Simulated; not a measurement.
# YMgC2N2: a trial structure relaxed, part 3 of 3

The task: take a trial cell of YMgC2N2 to zero force and stress.

DFT PBE, scalar-relativistic, plane waves, PAW.

### 7 Final relaxation

The end of the coarse run is made exact in the group found at a tolerance of 0.06 Å and reduced to its primitive cell.

File input.yaml:

```yaml
crystal:
  lattice:
    - [3.2279946062, -1.7200033233, 0.0]
    - [3.2279946062, 1.7200033233, 0.0]
    - [-3.1721820844, 0.0, 6.981703909]
  atoms:
    - { symbol: "Y", position: [0.5, 0.5, 0.5] }
    - { symbol: Mg, position: [0.0, 0.0, 0.0] }
    - { symbol: C, position: [0.2208248296, 0.2208248296, 0.8108573444] }
    - { symbol: C, position: [0.7791751704, 0.7791751704, 0.1891426556] }
    - { symbol: "N", position: [0.2812099559, 0.2812099559, 0.6739879428] }
    - { symbol: "N", position: [0.7187900441, 0.7187900441, 0.3260120572] }
basis:
  ecutwfc: 420
kpoints:
  mp_grid: { grid: [12, 12, 6] }
hamiltonian:
  xc: pbe
scf:
  occupations: { method: gaussian, width: 0.1 }
output:
  forces: true
  stress: true
  eigenvalues: true
  write_density: true
  write_potential: true
  elf: true
  volumetric_format: npy
relax:
  adjacent_minimum: "off"
  f_tol: 0.01
  max_steps: 80
  cell: { stress_tol: 0.05 }
```

The run is started by

```console
$ dft run input.yaml --threads 1 --pin off --max-ram 2560MiB --backend cpu --events-out ev --progress --plain --runs-dir out
```

The program printed:

```text
Warning: RAYON_NUM_THREADS=1 ignored (pool sized by the plan → 1); use --threads N
Engine: dft, x86_64-unknown-linux-gnu
Pseudopotentials: kind: paw
Pseudopotential: Y, paw, valence charge 11, recommended cutoff 420 eV (normal), Y.paw
Pseudopotential: Mg, paw, valence charge 10, recommended cutoff 420 eV (normal), Mg.paw
Pseudopotential: C, paw, valence charge 4, recommended cutoff 420 eV (normal), C.paw
Pseudopotential: N, paw, valence charge 5, recommended cutoff 420 eV (normal), N.paw
Functional definition: PBE
  parameter kappa = 0.804
  parameter beta = 0.06672455060314922
  exchange = pbe_x(kappa = kappa, mu = beta*pi^2/3)
  correlation = pbe_c(beta = beta)
Crystal: 6 atoms, lattice volume = 77.527 Å³
Basis set: ecut = 420 eV, 1509 PW (Γ), exchange–correlation on 50×50×108 points (8 copies of the dense FFT grid, shifted against one another)
Bands: 26, of which v1, the nominal top of the filled ones, is band 20 counted from 1 (19 counted from 0)
Symmetry: 4 space group operations
Space group: C2/m (ITA 12), of the structure as read, at distance tolerance 4.3e-5 Å
k-points: 242 of 864
Non-local potential: Y, projectors of the file, l = 0: 3, l = 1: 2, l = 2: 2, l = 3: 1
Non-local potential: Mg, projectors of the file, l = 0: 3, l = 1: 2, l = 2: 1
Non-local potential: C, projectors of the file, l = 0: 2, l = 1: 2, l = 2: 1
Non-local potential: N, projectors of the file, l = 0: 2, l = 1: 2, l = 2: 1
PAW form: soft (Blöchl's): semilocal exchange-correlation on the pseudo side does not see the compensation charge
PAW one-centre angular grid: Y, 590 points (default); XC on 64 Gauss nodes
PAW one-centre angular grid: Mg, 110 points (default); XC on 64 Gauss nodes
PAW one-centre angular grid: C, 110 points (default); XC on 64 Gauss nodes
PAW one-centre angular grid: N, 110 points (default); XC on 64 Gauss nodes
Initial density: superposition of atomic densities (neutral atoms: chi_scale 0, normalization atom), corrected by the library's trained network
Initial wavefunctions: pseudopotential atomic-orbital guess
Functional: x = pbe(κ = 0.804, μ = 0.2195149727645171), c = pbe(β = 0.06672455060314922)
SCF iter   1: F=—  HF=-7042.962172 eV  |F-HF|=—  |Δ(HF+E_count)|=         —  Δρ=7.28e-3  dr2=2.44e-1  ethr=1.77e-3  ⟨swp⟩=5.9  Hψ=28334  notcnv=0
preconditioner: auto → Kerker (q_TF=auto, 2.433 Å⁻¹)  [metal: Δε(μ)=0.014 eV  Ē_g=10.812 eV  σ=0.100 eV  W_gap=0.08  n_scr=18 (ndim 8)  ℏωp=20.2 eV  f_vac=0.000  D(μ)=2.09/eV (n_scr^D=18)]
SCF iter   2: F=—  HF=-7042.944685 eV  |F-HF|=—  |Δ(HF+E_count)|=   1.75e-2  Δρ=4.78e-3  dr2=1.29e-1  ethr=6.25e-4  ⟨swp⟩=1.0  Hψ=8228  notcnv=0
SCF iter   3: F=—  HF=-7042.923259 eV  |F-HF|=—  |Δ(HF+E_count)|=   2.14e-2  Δρ=1.40e-3  dr2=4.05e-3  ethr=3.31e-4  ⟨swp⟩=2.0  Hψ=7841  notcnv=0
SCF iter   4: F=—  HF=-7042.922354 eV  |F-HF|=—  |Δ(HF+E_count)|=   9.04e-4  Δρ=6.09e-4  dr2=4.89e-4  ethr=1.04e-5  ⟨swp⟩=2.0  Hψ=10716  notcnv=0
SCF iter   5: F=—  HF=-7042.922200 eV  |F-HF|=—  |Δ(HF+E_count)|=   1.54e-4  Δρ=2.32e-4  dr2=4.51e-5  ethr=1.26e-6  ⟨swp⟩=2.0  Hψ=10685  notcnv=0
SCF iter   6: F=—  HF=-7042.922202 eV  |F-HF|=—  |Δ(HF+E_count)|=   1.61e-6  Δρ=5.66e-5  dr2=2.48e-6  ethr=1.16e-7  ⟨swp⟩=2.0  Hψ=10979  notcnv=0  defer=293
SCF iter   7: F=—  HF=-7042.922202 eV  |F-HF|=—  |Δ(HF+E_count)|=   1.93e-7  Δρ=1.52e-5  dr2=2.11e-7  ethr=6.36e-9  ⟨swp⟩=2.8  Hψ=10828  notcnv=0  defer=293
SCF iter   8: F=-7042.922202 eV  HF=-7042.922202 eV  |F-HF|=3.09e-9  |Δ(HF+E_count)|=   6.93e-8  Δρ=4.59e-6  dr2=2.42e-8  ethr=2.56e-10  ⟨swp⟩=13.1  Hψ=42440  notcnv=0
SCF 1 converged in 8 iterations: F = -7042.922202 eV  dr2 = 2.42e-8
relax step   1: F+E_penalty+E_count = -7042.92220200 eV  Δ(F+E_penalty+E_count) = +0.000e0 eV  max|allowed force component| = 2.422e-2 eV/Å  Δτ_max = 0.0000 Å  P = +0.095 GPa  Ω = 77.527 Å³  (8 SCF iters, dr2 threshold 1.00e-7 eV, accepted)
Crystal: 6 atoms, lattice volume = 77.669 Å³
Initial density: handed on by an earlier stage of this run
Initial wavefunctions: those handed on with the density
iter 1 solved again at ethr=9.11e-7 eV; its pass at ethr=3.10e-3 eV (dr2=3.55e-4 eV) is discarded
SCF iter   1: F=—  HF=-7042.922346 eV  |F-HF|=—  |Δ(HF+E_count)|=         —  Δρ=6.74e-4  dr2=3.61e-4  ethr=9.11e-7  ⟨swp⟩=2.7  Hψ=33219  notcnv=0
preconditioner: auto → Kerker (q_TF=auto, 2.432 Å⁻¹)  [metal: Δε(μ)=0.007 eV  Ē_g=10.847 eV  σ=0.100 eV  W_gap=0.04  n_scr=18 (ndim 8)  ℏωp=20.2 eV  f_vac=0.000  D(μ)=2.18/eV (n_scr^D=18)]
SCF iter   2: F=—  HF=-7042.922303 eV  |F-HF|=—  |Δ(HF+E_count)|=   4.34e-5  Δρ=3.57e-4  dr2=1.54e-4  ethr=9.11e-7  ⟨swp⟩=1.0  Hψ=6292  notcnv=0
SCF iter   3: F=—  HF=-7042.922276 eV  |F-HF|=—  |Δ(HF+E_count)|=   2.72e-5  Δρ=6.76e-5  dr2=1.25e-5  ethr=3.94e-7  ⟨swp⟩=1.9  Hψ=6674  notcnv=0
SCF iter   4: F=—  HF=-7042.922273 eV  |F-HF|=—  |Δ(HF+E_count)|=   2.45e-6  Δρ=3.10e-5  dr2=1.89e-6  ethr=3.20e-8  ⟨swp⟩=2.2  Hψ=8099  notcnv=0
iter 5 did not close the SCF: its close was put off for the readings that it lacked (scf_convergence_deferred on its scf_iter line)
SCF iter   5: F=-7042.922273 eV  HF=-7042.922273 eV  |F-HF|=6.20e-8  |Δ(HF+E_count)|=   3.00e-7  Δρ=1.02e-5  dr2=1.18e-7  ethr=4.84e-9  ⟨swp⟩=2.1  Hψ=8864  notcnv=0
SCF iter   6: F=-7042.922273 eV  HF=-7042.922273 eV  |F-HF|=3.23e-9  |Δ(HF+E_count)|=   1.59e-8  Δρ=2.64e-6  dr2=9.25e-9  ethr=3.04e-10  ⟨swp⟩=6.7  Hψ=38958  notcnv=0
SCF 2 converged in 6 iterations: F = -7042.922273 eV  dr2 = 9.25e-9
relax step   2: F+E_penalty+E_count = -7042.92227301 eV  Δ(F+E_penalty+E_count) = -7.101e-5 eV  max|allowed force component| = 1.622e-2 eV/Å  Δτ_max = 0.0042 Å  P = -0.005 GPa  Ω = 77.669 Å³  energy of the carried Pulay correction = -3.157e-4 eV  (6 SCF iters, dr2 threshold 2.07e-7 eV, accepted)
Crystal: 6 atoms, lattice volume = 77.676 Å³
Basis set: ecut = 420 eV, 1505 PW (Γ), exchange–correlation on 50×50×108 points (8 copies of the dense FFT grid, shifted against one another)
iter 1 solved again at ethr=2.17e-6 eV; its pass at ethr=3.10e-3 eV (dr2=8.45e-4 eV) is discarded
SCF iter   1: F=—  HF=-7042.922867 eV  |F-HF|=—  |Δ(HF+E_count)|=         —  Δρ=1.31e-3  dr2=8.04e-4  ethr=2.17e-6  ⟨swp⟩=2.0  Hψ=31847  notcnv=0
preconditioner: auto → Kerker (q_TF=auto, 2.432 Å⁻¹)  [metal: Δε(μ)=0.001 eV  Ē_g=10.847 eV  σ=0.100 eV  W_gap=0.01  n_scr=18 (ndim 8)  ℏωp=20.2 eV  f_vac=0.000  D(μ)=2.15/eV (n_scr^D=18)]
SCF iter   2: F=—  HF=-7042.922723 eV  |F-HF|=—  |Δ(HF+E_count)|=   1.43e-4  Δρ=7.06e-4  dr2=2.78e-4  ethr=2.06e-6  ⟨swp⟩=1.0  Hψ=6292  notcnv=0
SCF iter   3: F=—  HF=-7042.922660 eV  |F-HF|=—  |Δ(HF+E_count)|=   6.37e-5  Δρ=1.02e-4  dr2=9.14e-6  ethr=7.13e-7  ⟨swp⟩=2.4  Hψ=8195  notcnv=0
SCF iter   4: F=—  HF=-7042.922662 eV  |F-HF|=—  |Δ(HF+E_count)|=   2.67e-6  Δρ=2.51e-5  dr2=6.78e-7  ethr=2.34e-8  ⟨swp⟩=2.1  Hψ=8022  notcnv=0
iter 5 did not close the SCF: its close was put off for the readings that it lacked (scf_convergence_deferred on its scf_iter line)
SCF iter   5: F=-7042.922662 eV  HF=-7042.922663 eV  |F-HF|=1.01e-8  |Δ(HF+E_count)|=   8.54e-8  Δρ=7.28e-6  dr2=5.37e-8  ethr=1.74e-9  ⟨swp⟩=2.6  Hψ=9854  notcnv=0
SCF iter   6: F=-7042.922663 eV  HF=-7042.922663 eV  |F-HF|=1.38e-9  |Δ(HF+E_count)|=   9.80e-9  Δρ=1.66e-6  dr2=3.65e-9  ethr=1.38e-10  ⟨swp⟩=6.4  Hψ=37090  notcnv=0
SCF 3 converged in 6 iterations: F = -7042.922663 eV  dr2 = 3.65e-9
relax step   3: F+E_penalty+E_count = -7042.92266252 eV  Δ(F+E_penalty+E_count) = -3.895e-4 eV  max|allowed force component| = 1.195e-2 eV/Å  Δτ_max = 0.0079 Å  P = +0.017 GPa  Ω = 77.676 Å³  energy of the carried Pulay correction = -3.315e-4 eV  (6 SCF iters, dr2 threshold 1.09e-7 eV, accepted)
[... 10 lines left out ...]
relax step   4: F+E_penalty+E_count = -7042.92305568 eV  Δ(F+E_penalty+E_count) = -3.932e-4 eV  max|allowed force component| = 1.741e-2 eV/Å  Δτ_max = 0.0218 Å  P = -0.010 GPa  Ω = 77.684 Å³  energy of the carried Pulay correction = -3.492e-4 eV  (6 SCF iters, dr2 threshold 5.96e-8 eV, accepted)
[... 10 lines left out ...]
relax step   5: F+E_penalty+E_count = -7042.92277805 eV  Δ(F+E_penalty+E_count) = +2.776e-4 eV  max|allowed force component| = 1.145e-2 eV/Å  Δτ_max = 0.0050 Å  P = -0.076 GPa  Ω = 77.794 Å³  energy of the carried Pulay correction = -5.931e-4 eV  (6 SCF iters, dr2 threshold 1.89e-8 eV, rejected (line search))
[... 11 lines left out ...]
relax step   6: F+E_penalty+E_count = -7042.92309761 eV  Δ(F+E_penalty+E_count) = -4.193e-5 eV  max|allowed force component| = 3.087e-2 eV/Å  Δτ_max = 0.0025 Å  P = +0.082 GPa  Ω = 77.669 Å³  energy of the carried Pulay correction = -3.159e-4 eV  (8 SCF iters, accepted)
[... 12 lines left out ...]
relax step   7: F+E_penalty+E_count = -7042.92306646 eV  Δ(F+E_penalty+E_count) = +3.115e-5 eV  max|allowed force component| = 6.580e-4 eV/Å  Δτ_max = 0.0010 Å  P = -0.003 GPa  Ω = 77.697 Å³  energy of the carried Pulay correction = -3.779e-4 eV  (6 SCF iters, dr2 threshold 1.29e-7 eV, accepted)
Initial wavefunctions: pseudopotential atomic-orbital guess (no wavefunctions were taken with the density)
iter 1 solved again at ethr=9.62e-8 eV; its pass at ethr=3.10e-3 eV (dr2=3.75e-5 eV) is discarded
SCF iter   1: F=—  HF=-7042.923409 eV  |F-HF|=—  |Δ(HF+E_count)|=         —  Δρ=3.92e-5  dr2=9.58e-8  ethr=9.62e-8  ⟨swp⟩=3.2  Hψ=46221  notcnv=0
preconditioner: auto → Kerker (q_TF=auto, 2.432 Å⁻¹)  [metal: Δε(μ)=0.008 eV  Ē_g=10.836 eV  σ=0.100 eV  W_gap=0.04  n_scr=18 (ndim 8)  ℏωp=20.2 eV  f_vac=0.000  D(μ)=2.07/eV (n_scr^D=18)]
SCF iter   2: F=—  HF=-7042.923408 eV  |F-HF|=—  |Δ(HF+E_count)|=   1.16e-6  Δρ=2.07e-5  dr2=2.69e-8  ethr=2.46e-10  ⟨swp⟩=2.0  Hψ=11039  notcnv=0
SCF iter   3: F=—  HF=-7042.923409 eV  |F-HF|=—  |Δ(HF+E_count)|=   4.68e-7  Δρ=1.02e-6  dr2=3.93e-10  ethr=6.89e-11  ⟨swp⟩=2.0  Hψ=9118  notcnv=0
SCF iter   4: F=—  HF=-7042.923409 eV  |F-HF|=—  |Δ(HF+E_count)|=  2.56e-10  Δρ=3.86e-7  dr2=7.47e-11  ethr=1.01e-12  ⟨swp⟩=2.0  Hψ=10159  notcnv=0
iter 5 did not close the SCF: its close was put off for the readings that it lacked (scf_convergence_deferred on its scf_iter line)
SCF iter   5: F=-7042.923409 eV  HF=-7042.923409 eV  |F-HF|=4.55e-12  |Δ(HF+E_count)|=  6.91e-11  Δρ=9.32e-8  dr2=1.17e-11  ethr=1.00e-12  ⟨swp⟩=1.0  Hψ=6292  notcnv=0
iter 6 did not close the SCF: its close was put off for the readings that it lacked (scf_convergence_deferred on its scf_iter line)
SCF iter   6: F=-7042.923409 eV  HF=-7042.923409 eV  |F-HF|=9.09e-13  |Δ(HF+E_count)|=  2.73e-12  Δρ=3.05e-8  dr2=1.83e-12  ethr=1.00e-12  ⟨swp⟩=1.0  Hψ=6292  notcnv=0
iter 7 did not close the SCF: its close was put off for the readings that it lacked (scf_convergence_deferred on its scf_iter line)
SCF iter   7: F=-7042.923409 eV  HF=-7042.923409 eV  |F-HF|=1.82e-12  |Δ(HF+E_count)|=  2.73e-12  Δρ=9.42e-9  dr2=1.03e-13  ethr=1.00e-12  ⟨swp⟩=1.0  Hψ=6292  notcnv=0
iter 8 did not close the SCF: its close was put off for the readings that it lacked (scf_convergence_deferred on its scf_iter line)
SCF iter   8: F=-7042.923409 eV  HF=-7042.923409 eV  |F-HF|=9.09e-13  |Δ(HF+E_count)|=  1.82e-12  Δρ=4.23e-9  dr2=1.10e-14  ethr=1.00e-12  ⟨swp⟩=1.0  Hψ=6292  notcnv=0
SCF iter   9: F=-7042.923409 eV  HF=-7042.923409 eV  |F-HF|=0.00e0  |Δ(HF+E_count)|=  1.82e-12  Δρ=1.23e-9  dr2=7.44e-16  ethr=1.00e-12  ⟨swp⟩=3.0  Hψ=20579  notcnv=0
SCF 8 converged in 9 iterations: F = -7042.923409 eV  dr2 = 7.44e-16
relax step   8: F+E_penalty+E_count = -7042.92340877 eV  Δ(F+E_penalty+E_count) = -3.423e-4 eV  max|allowed force component| = 1.023e-3 eV/Å  Δτ_max = 0.0000 Å  P = +0.004 GPa  Ω = 77.697 Å³  stress off target by 2.01e-2 GPa  SCF on the basis re-selected at this cell (its energy is not comparable with the rows above)  (9 SCF iters)
basis re-selected at this cell: Δ(F+E_penalty+E_count) = -3.423e-4 eV, ΔP = +0.007 GPa vs the last step (what re-selecting the basis moved, of the pressure what is left beyond the Pulay correction that the steps carried, after the strain that the cell walked since its last selection, with what the two solves' SCF thresholds leave and, on support functions, any second-order correction that the steps lacked; it is no measure of the basis error at this ecutwfc). This SCF's stress stands 2.01e-2 GPa from its target on what of the cell is left free (relax.cell.stress_tol is 5.00e-2 GPa) and its largest allowed force component is 1.02e-3 eV/Å (relax.f_tol is 1.00e-2 eV/Å): within both
SCF converged after 9 iterations
Free energy (F): -7042.923409 eV
Harris-Foulkes:  -7042.923409 eV  (|F-HF|=0.00e0)
Internal energy: -7042.913081 eV  (E = F + TS)
E sigma→0 (E₀):  -7042.918245 eV
Entropy (-TS):   -0.010327 eV (-1.721 meV/atom)
Fermi energy:    9.711479 eV
--- Per-component energies (eV) ---
  E_band       = -447.445829
  E_kinetic    = 816.889905
  E_local      = -2733.916018  (includes V_loc(G=0)·N_el)
  E_nonlocal   = 293.490617
  E_hartree    = 907.737088
  E_xc         = -417.215105
  E_vxc        = -506.295585  (∫ρ·V_xc dr)
  E_paw        = -3570.549600  (= ΣΔE_a)
  E_vpaw       = -133.089117  (= ΣTr[D̂ρ^β])
  E_aug_tail   = 0.000195  (compensation charges beyond the density's cutoff)
  E_ewald      = -2339.350162
  E_smearing   = -0.010327  (= −TS)
  E_closure    = -0.000000  (closes the sum)
  Σ components = -7042.923409   (vs F -7042.923409, Δ=0.00e0)
--- Forces (eV/Å), atoms counted from 1 ---
  atom   1  Y      0.00000000     0.00000000     0.00000000
  atom   2  Mg     0.00000000     0.00000000     0.00000000
  atom   3  C      0.00102337     0.00000000    -0.00083403
  atom   4  C     -0.00102337     0.00000000     0.00083403
  atom   5  N     -0.00085952     0.00000000     0.00078466
  atom   6  N      0.00085952     0.00000000    -0.00078466
  max |Σ_I F_I| component: 2.17e-19 eV/Å
--- Stress (GPa, compression-positive) ---
        0.009674       0.000000       0.002835
        0.000000       0.020143       0.000000
        0.002836       0.000000      -0.017774
  P = ⅓ Tr σ = 0.0040 GPa (0.040 kbar)
--- Band table (eV; the first three rows and the last of 242) ---
  k-point 0: bands = ["-67.0578", "-33.8505", "-33.8097", "-33.7752", "-33.1562", "-13.6262", "-13.0467", "-12.9957", "-9.8804", "-9.1448", "-0.5505", "1.6427", "2.0720", "3.6777", "3.6884", "4.3370", "4.5983", "5.2561", "8.5133", "9.8039", "10.1652", "11.2774", "11.9011", "12.7059", "13.7010", "14.0117"]
  k-point 1: bands = ["-67.0578", "-33.8505", "-33.8097", "-33.7752", "-33.1562", "-13.6269", "-13.0467", "-12.9957", "-9.8680", "-9.1584", "-0.4693", "1.2275", "2.4737", "3.6798", "3.6844", "4.3339", "4.5871", "5.1692", "8.6268", "9.8702", "10.0421", "11.2873", "11.7569", "12.7629", "13.7249", "14.0275"]
  k-point 2: bands = ["-67.0578", "-33.8505", "-33.8097", "-33.7752", "-33.1562", "-13.6283", "-13.0467", "-12.9957", "-9.8417", "-9.1871", "-0.2395", "0.6949", "2.9633", "3.5974", "3.6985", "4.3878", "4.5647", "4.9520", "8.9192", "9.7386", "10.0295", "11.3042", "11.4629", "12.8698", "13.7516", "14.0888"]
  k-point 241: bands = ["-67.0576", "-33.8500", "-33.8107", "-33.7802", "-33.1107", "-13.8540", "-13.2434", "-13.1446", "-9.6125", "-9.0691", "0.0499", "0.7984", "2.4262", "2.8226", "3.6032", "3.8967", "4.1752", "5.3857", "9.5027", "9.7594", "11.2252", "11.6306", "12.0186", "13.3368", "14.2020", "14.2106"]
--- Relaxed structure (7 steps of the walk, 6 accepted, 1 SCFs on fresh bases) ---
  F+E_penalty+E_count = -7042.92340877 eV   max|allowed force component| = 1.023e-3 eV/Å   (the final SCF, on the basis selected at the relaxed cell)
  cell:  # Å, volume = 77.6969 Å³
    - [3.2290616777504617, -1.7217329618548018, -0.019620325734877993]
    - [3.2290616777504617, 1.7217329618548018, -0.019620325734877993]
    - [-3.215666745082083, 4.72266551547431e-31, 7.007192120538526]
  atoms:
    - { symbol: Y, position: [0.5, 0.5, 0.49999999999999994] }
    - { symbol: Mg, position: [2.0359225299453102e-20, 2.0359225299452512e-20, -1.552919153572063e-20] }
    - { symbol: C, position: [0.22586280626229308, 0.22586280626229308, 0.8112516995680519] }
    - { symbol: C, position: [0.774137193737707, 0.774137193737707, 0.18874830043194799] }
    - { symbol: N, position: [0.2828237146117184, 0.2828237146117184, 0.6734819488299117] }
    - { symbol: N, position: [0.7171762853882817, 0.7171762853882817, 0.32651805117008825] }
```

Run time: 64 s. Hardware: 1 thread of AMD EPYC 9R45 (Zen 5), shared host; peak memory 0.69 GiB.

Step by step:

| step | energy from step 1 (eV/cell) | largest force component (eV/Å) | pressure (GPa) | volume (Å³) |
| --- | --- | --- | --- | --- |
| 1 | 0.0000 | 0.0242 | 0.09 | 77.53 |
| 2 | -0.0001 | 0.0162 | -0.01 | 77.67 |
| 3 | -0.0005 | 0.0119 | 0.02 | 77.68 |
| 4 | -0.0009 | 0.0174 | -0.01 | 77.68 |
| 5 | -0.0006 | 0.0115 | -0.08 | 77.79 |
| 6 | -0.0009 | 0.0309 | 0.08 | 77.67 |
| 7 | -0.0009 | 0.0007 | 0.00 | 77.70 |
| 8 | -0.0012 | 0.0010 | 0.00 | 77.70 |

Step 1 is the start. Step 8 repeats the geometry before it on a plane-wave basis chosen anew for that cell, so its energy need not be comparable with the rows above. Step 5 was tried and not accepted.

Lengths and angles in the start's conventional setting:

|  | before | after | change |
| --- | --- | --- | --- |
| a (Å) | 6.456 | 6.458 | 0.0 % |
| b (Å) | 3.440 | 3.443 | +0.1 % |
| c (Å) | 7.669 | 7.710 | +0.5 % |
| β (°) | 114.43 | 115.00 | +0.5 % |
| volume (Å³/atom) | 12.92 | 12.95 | +0.2 % |
| shortest distance (Å) | 1.262 | 1.262 | +0.1 % |
| space group (0.01 Å) | C2/m | C2/m | same |

The run keeps the 4 symmetry operations of the start, so it could not have lowered the symmetry.

The maps below are laid out on this run's own conventional cell (a, b, c = 6.458, 3.443, 7.685 Å).

Density in a lattice plane of the grid's cell (edges 6.46 and 7.69 Å, at 0.000 of the third edge), which holds Y and Mg and C and N.

Values in e/Å³, 12 rows by 10 columns:
```
 1.55  0.09  0.06  0.04  0.06  0.21  0.67  0.59  0.19  0.77
 0.07  0.07  0.05  0.05  0.20  1.00  1.77  0.94  0.15  0.06
 0.06  0.07  0.07  0.32  1.83  2.73  1.18  0.28  0.06  0.04
 0.14  0.26  0.24  1.90  3.62  1.18  0.23  0.07  0.05  0.06
 2.38  2.02  0.41  1.16  1.05  0.22  0.08  0.06  0.07  0.40
 3.14  2.34  0.19  0.18  0.14  0.09  0.14  0.18  0.19  2.34
 2.38  0.40  0.07  0.06  0.08  0.22  1.05  1.16  0.41  2.02
 0.14  0.06  0.05  0.07  0.23  1.18  3.62  1.90  0.24  0.26
 0.06  0.04  0.06  0.28  1.18  2.73  1.83  0.32  0.07  0.07
 0.07  0.06  0.15  0.94  1.77  1.00  0.20  0.05  0.05  0.07
 1.55  0.77  0.19  0.59  0.67  0.21  0.06  0.04  0.06  0.09
31.44  1.55  0.09  0.12  0.11  0.09  0.11  0.12  0.09  1.55
```
Columns run along the first of these edges and rows up along the second, over one cell in 10 and 12 even steps from the bottom left corner. Atoms in the plane (fractional): Y at (0.00, 0.50), Mg at (0.00, 0.00), C at (0.59, 0.81), C at (0.41, 0.19), N at (0.39, 0.67), N at (0.61, 0.33).

ELF in the same plane.

Ten even steps from '0' (0.02) to '9' (0.92):
```
43000001124789873034
10010000036899995012
01110000246548996000
00100013577117984000
00000268789658840000
00001696158765310000
14422794267421000000
89841799885100000016
88951488741001110179
37950244210124420597
89710111001478841598
86100000015889971489
10000001247624972244
00000135678516961000
00000488569878620000
00004897117753100010
00006998456420000111
12105999986300000100
44303789874211000003
13201244432344421023
```
Columns run along the first of these edges and rows up along the second, over one cell in 20 and 20 even steps from the bottom left corner. Atoms in the plane (fractional): Y at (0.00, 0.50), Mg at (0.00, 0.00), C at (0.59, 0.81), C at (0.41, 0.19), N at (0.39, 0.67), N at (0.61, 0.33).

Both are smooth fields of the valence electrons: close to the nuclei they are not physical.

The highest ELF values outside the cores: 0.93 in the shell around C, 0.7 Å from C; 0.89 in the shell around N, 0.6 Å from N; 0.88 on the N–C line, 0.6 Å from N.

### 8 Results

The summary covers parts 1 to 3. Changes of volume or cell count from the first structure of part 1.

```
                                                              quantity                                                                       value
                                symmetry at the end (tolerance 0.05 Å)                                                   space group C2/m (No. 12)
                                                     conventional cell  a = 6.458 Å, b = 3.443 Å, c = 7.685 Å, α = 90.00°, β = 114.61°, γ = 90.00°
                                                                volume                                                               12.95 Å³/atom
energy over the elements (uncorrected; H, N, O, F and Cl as molecules)                                                               -0.09 eV/atom
                                                       gap on the mesh                                                                none (metal)
```

The symmetry goes from space group P-1 (No. 2) to space group C2/m (No. 12), and the volume per atom shrinks by 49.4 % from the first guess. A negative formation energy is needed for stability but isn't enough; other structures and compounds were not set against it here. No finished test with a distortion of lower symmetry is shown, so the end may be a saddle point. A spin-polarised run here lost its starting moments, which speaks against magnetism, though one start doesn't rule it out. Other magnetic orders were not searched.
